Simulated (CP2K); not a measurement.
# PBE/DZVP-MOLOPT-SR-GTH (core potential) run of C3H2F4 (2,3,3,3-tetrafluoropropene)

Aim: the vertical singlet–triplet gap of C3H2F4 (2,3,3,3-tetrafluoropropene) at PBE/DZVP-MOLOPT-SR-GTH (core potential), from 2 runs. 

Program for the calculation: CP2K 2026.2.

### 1 The system as given

C3H2F4 has 9 atoms, charge 0, and is taken as a singlet. As SMILES, `C=C(F)C(F)(F)F`. The coordinates come from a PBE0-D4/def2-TZVP relaxation.

Bond lengths: C1–C2 1.315 Å, C2–F3 1.331 Å, C2–C4 1.505 Å, C4–F5 1.335 Å, C4–F6 1.332 Å, C4–F7 1.335 Å, C1–H8 1.082 Å, C1–H9 1.079 Å. Some angles: C1–C2–F3 123.0°, C1–C2–C4 125.9°, F3–C2–C4 111.1°, C2–C4–F5 110.9°, C2–C4–F6 111.2°, C2–C4–F7 110.9°, F5–C4–F6 108.1°, F5–C4–F7 107.4°, F6–C4–F7 108.1°, C2–C1–H8 120.5°.

### 2 A single-point energy at PBE/DZVP-MOLOPT-SR-GTH (core potential)

The input, molecule.xyz:

```xyz
9

C      0.141300    -0.942200     1.073600
C     -0.034700    -0.525700    -0.161700
F     -0.225800    -1.353100    -1.186000
C     -0.050500     0.909300    -0.615200
F     -1.218900     1.216800    -1.184200
F      0.143300     1.739700     0.407600
F      0.905600     1.134000    -1.519800
H      0.136100    -1.999400     1.302000
H      0.292200    -0.225700     1.866800
```

The input, mol.inp:

```
&FORCE_EVAL
  METHOD QS
  &DFT
    BASIS_SET_FILE_NAME BASIS_MOLOPT
    POTENTIAL_FILE_NAME GTH_POTENTIALS
    &QS
      METHOD GPW
      EPS_DEFAULT 1.0E-10
    &END QS
    &MGRID
      CUTOFF 400
      REL_CUTOFF 50
      NGRIDS 4
    &END MGRID
    &POISSON
      PERIODIC NONE
      POISSON_SOLVER MULTIPOLE
    &END POISSON
    &SCF
      SCF_GUESS ATOMIC
      EPS_SCF 1.0E-06
      MAX_SCF 80
      ADDED_MOS 10
      &DIAGONALIZATION
        ALGORITHM STANDARD
      &END DIAGONALIZATION
      &MIXING
        METHOD PULAY_MIXING
        ALPHA 0.3
        NBUFFER 4
      &END MIXING
    &END SCF
    &XC
      &XC_FUNCTIONAL PBE
      &END XC_FUNCTIONAL
    &END XC
    &PRINT
      &MOMENTS
        PERIODIC F
        REFERENCE COM
        MAX_MOMENT 1
      &END MOMENTS
      &MO ON
        ENERGIES T
        OCCUPATION_NUMBERS T
        NDIGITS 6
        &EACH
          QS_SCF 0
        &END EACH
        ADD_LAST NUMERIC
      &END MO
      &HIRSHFELD OFF
      &END HIRSHFELD
    &END PRINT
  &END DFT
  &SUBSYS
    &CELL
      ABC 9.1 10.7 10.4
      PERIODIC NONE
    &END CELL
    &TOPOLOGY
      COORD_FILE_NAME molecule.xyz
      COORD_FILE_FORMAT XYZ
      &CENTER_COORDINATES
      &END CENTER_COORDINATES
    &END TOPOLOGY
    &KIND C
      BASIS_SET DZVP-MOLOPT-SR-GTH-q4
      POTENTIAL GTH-PBE-q4
    &END KIND
    &KIND F
      BASIS_SET DZVP-MOLOPT-SR-GTH-q7
      POTENTIAL GTH-PBE-q7
    &END KIND
    &KIND H
      BASIS_SET DZVP-MOLOPT-SR-GTH-q1
      POTENTIAL GTH-PBE-q1
    &END KIND
  &END SUBSYS
&END FORCE_EVAL
&GLOBAL
  PROJECT_NAME mol
  RUN_TYPE ENERGY
  PRINT_LEVEL MEDIUM
&END GLOBAL
```

On the command line:

```bash
$ OMP_NUM_THREADS=1 cp2k.psmp mol.inp > mol.out
```

Output (excerpt; [...] marks lines left out):

```text
CP2K| version string:                                       CP2K version 2026.2
[...]
 GLOBAL| Method name                                                        CP2K
[...]
 GLOBAL| Run type                                                         ENERGY
[...]
 DFT| Spin restricted Kohn-Sham (RKS) calculation                            RKS
 DFT| Multiplicity                                                             1
[...]
 DFT| Charge                                                                   0
[...]
 FUNCTIONAL| PBE:
 QS| Method:                                                                 GPW
[...]
 QS| Density cutoff [a.u.]:                                                200.0
[...]
 QS| Relative density cutoff [a.u.]:                                        25.0
[...]
                             - Atoms:                                          9
[...]
                             - Spherical basis functions:                    101
[...]
 Number of electrons:                                                         42
[...]
     1 NoMix/Diag. 0.30E+00    1.2     1.03545631      -114.9854884753 -1.15E+02
[...]
    31 Pulay/Diag. 0.30E+00    1.4     0.00000062      -115.2039126693  3.68E-06
  *** SCF run converged in    31 steps ***
[...]
  Overlap energy of the core charge distribution:               0.00000216816426
  Self energy of the core charge distribution:               -300.07570258748575
  Core Hamiltonian energy:                                     86.18189902655926
  Hartree energy:                                             123.28989115766804
  Exchange-correlation energy:                                -24.60000243416632
  Total energy:                                              -115.20391266926049
[...]
                     Mulliken Population Analysis
 #  Atom  Element  Kind  Atomic population                           Net charge
       1     C        1          4.087938                             -0.087938
       2     C        1          3.840807                              0.159193
       3     F        2          7.121263                             -0.121263
       4     C        1          3.778807                              0.221193
       5     F        2          7.102348                             -0.102348
       6     F        2          7.104653                             -0.104653
       7     F        2          7.102512                             -0.102512
       8     H        3          0.932444                              0.067556
       9     H        3          0.929228                              0.070772
 # Total charge                             42.000000                 -0.000000
[...]
  Dipole moment [Debye]
    X=  0.2288271E+00 Y= -0.9771322E+00 Z=  0.1708713E+01  Total=      1.9816275
 ENERGY| Total FORCE_EVAL ( QS ) energy [hartree]           -115.203912669260490
[...]
```

Run time: 43 s. Hardware: 1 thread of Arm Neoverse V1, shared host; peak memory 1.1 GiB.

### 3 The triplet at the same level

The input, gas.inp:

```
&FORCE_EVAL
   METHOD Quickstep
   &DFT
      BASIS_SET_FILE_NAME BASIS_MOLOPT
      POTENTIAL_FILE_NAME GTH_POTENTIALS
      MULTIPLICITY 3
      LSD T
      &QS
         METHOD GPW
         EPS_DEFAULT 1.0E-10
      &END
      &MGRID
         CUTOFF 400
         REL_CUTOFF 50
         NGRIDS 4
      &END
      &POISSON
         PERIODIC NONE
         POISSON_SOLVER MULTIPOLE
      &END
      # SCF settings
      &SCF
         SCF_GUESS ATOMIC
         EPS_SCF 1.0E-05
         MAX_SCF 40
         &OT
            MINIMIZER DIIS
            PRECONDITIONER FULL_ALL
         &END
         &OUTER_SCF
            EPS_SCF 1.0E-05
            MAX_SCF 2
         &END
      &END
      &XC
         &XC_FUNCTIONAL PBE
         &END
      &END
      &PRINT
         &MOMENTS
            PERIODIC F
            REFERENCE COM
            MAX_MOMENT 1
         &END
         &MO_CUBES
            NLUMO 2
            NHOMO -1
            WRITE_CUBE F
         &END
         &HIRSHFELD OFF
         &END
      &END
   &END
   &SUBSYS
      # box in angstrom
      &CELL
         ABC 9.1 10.7 10.4
         PERIODIC NONE
      &END
      &COORD
         UNIT bohr
         C      0.2670183    -1.7805000     2.0288100
         C     -0.0655735    -0.9934290    -0.3055687
         F     -0.4267002    -2.5569884    -2.2412152
         C     -0.0954312     1.7183280    -1.1625595
         F     -2.3033872     2.2994187    -2.2378137
         F      0.2707978     3.2875565     0.7702524
         F      1.7113360     2.1429494    -2.8720058
         H      0.2571917    -3.7783184     2.4604234
         H      0.5521780    -0.4265112     3.5277407
      &END
      &TOPOLOGY
         &CENTER_COORDINATES
         &END
      &END
      &KIND C
         BASIS_SET DZVP-MOLOPT-SR-GTH-q4
         POTENTIAL GTH-PBE-q4
      &END
      &KIND F
         BASIS_SET DZVP-MOLOPT-SR-GTH-q7
         POTENTIAL GTH-PBE-q7
      &END
      &KIND H
         BASIS_SET DZVP-MOLOPT-SR-GTH-q1
         POTENTIAL GTH-PBE-q1
      &END
   &END
&END

&GLOBAL
   PROJECT_NAME gas
   RUN_TYPE ENERGY
   PRINT_LEVEL MEDIUM
&END
```

On the command line:

```bash
$ OMP_NUM_THREADS=1 cp2k.psmp -i gas.inp > gas.out 2>&1
```

Output (excerpt; [...] marks lines left out):

```text
CP2K| version string:                                       CP2K version 2026.2
[...]
 GLOBAL| Method name                                                        CP2K
[...]
 GLOBAL| Run type                                                         ENERGY
[...]
 DFT| Spin unrestricted (spin-polarized) Kohn-Sham calculation               UKS
 DFT| Multiplicity                                                             3
[...]
 DFT| Charge                                                                   0
[...]
 FUNCTIONAL| PBE:
 QS| Method:                                                                 GPW
[...]
 QS| Density cutoff [a.u.]:                                                200.0
[...]
 QS| Relative density cutoff [a.u.]:                                        25.0
[...]
                             - Atoms:                                          9
[...]
                             - Spherical basis functions:                    101
[...]
 Number of electrons:                                                         22
[...]
     1 OT DIIS     0.15E+00    2.0     0.09091977      -111.3170092890 -1.11E+02
[...]
     6 OT DIIS     0.15E+00    2.2     0.00000781      -115.0457675063 -4.49E-07
  *** SCF run converged in     6 steps ***
[...]
  Overlap energy of the core charge distribution:               0.00000216816441
  Self energy of the core charge distribution:               -300.07570258748575
  Core Hamiltonian energy:                                     86.51391434876575
  Hartree energy:                                             123.18222005480906
  Exchange-correlation energy:                                -24.66620149054205
  Total energy:                                              -115.04576750628856
[...]
  Dipole moment [Debye]
    X=  0.2109773E+00 Y= -0.1301898E+01 Z=  0.1677321E+01  Total=      2.1337422
[...]
 HOMO - LUMO gap [eV] :    3.096260
 ENERGY| Total FORCE_EVAL ( QS ) energy [hartree]           -115.045767506288556
[...]
```

Run time: 1.7 min. Hardware: 1 thread of Arm Neoverse V1, shared host; peak memory 1 GiB.

### 4 What came out

Level: PBE/DZVP-MOLOPT-SR-GTH (core potential).

```
                                        quantity          value
                           singlet: total energy  -115.20391 Eh
                          singlet: dipole moment         1.98 D
                            singlet: HOMO energy       -7.21 eV
                            singlet: LUMO energy       -1.67 eV
                          singlet: HOMO–LUMO gap        5.53 eV
                           triplet: total energy  -115.04577 Eh
                          triplet: dipole moment         2.13 D
     triplet: HOMO energy (highest over α and β)       -2.88 eV
                                   triplet: ⟨S²⟩          2.007
vertical energy of the triplet above the singlet       4.303 eV
```

At this shape the triplet lies 4.30 eV (415 kJ/mol) above the singlet.
